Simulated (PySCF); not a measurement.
# C2H5CuN2 (Cu(NCMe)(NH2)): the cost of one run

The runs use PySCF 2.14.0, with density-fitted response routines of our own; the level of theory stands in each step. All values are computed, except where a source is named. Atoms are numbered from 0 throughout.

### Step 1. Starting geometry

10 atoms, charge 0, multiplicity 1; geometry from: GFN2-xTB. The atoms were then displaced at random by about 0.03 Å, so the start is not that level's minimum.

Bonds of the start (Å): Cu0–N1 1.68, Cu0–N7 1.78, N1–C2 1.14, C2–C3 1.45, C3–H4 1.07, C3–H5 1.00, C3–H6 1.16, N7–H8 0.92, N7–H9 1.03.

### Step 2. Optimising the geometry at PBE0-D3(BJ)/def2-SVP

The job: settings as JSON, then the geometry in Å.

```
{"job": {"xc": "PBE0", "basis": "def2-SVP", "d3": "d3bj", "grid": 1, "maxiter": 40, "shake": 0.03, "kind": "geom"}, "charge": 0, "multiplicity": 1}
Cu     0.072810    -0.075210    -1.622300
N      0.004040    -0.009690     0.051190
C     -0.054160    -0.003130     1.190410
C      0.090990     0.008330     2.635190
H     -0.032480     1.004330     2.993520
H      0.869230    -0.491030     3.013500
H     -0.865920    -0.531370     3.002680
N      0.050960     0.016810    -3.399300
H      0.813180    -0.000670    -3.920510
H     -0.823990     0.004860    -3.939970
```

On the command line:

```sh
$ OMP_NUM_THREADS=1 python probes_run.py task.json out
```

One launch serves the whole session: the jobs run in the order shown.

Q: Estimate the wall time and peak memory of this first job on 1 thread of Arm Neoverse N1, shared host.

About 3.1 min, with a peak of 0.46 GiB.
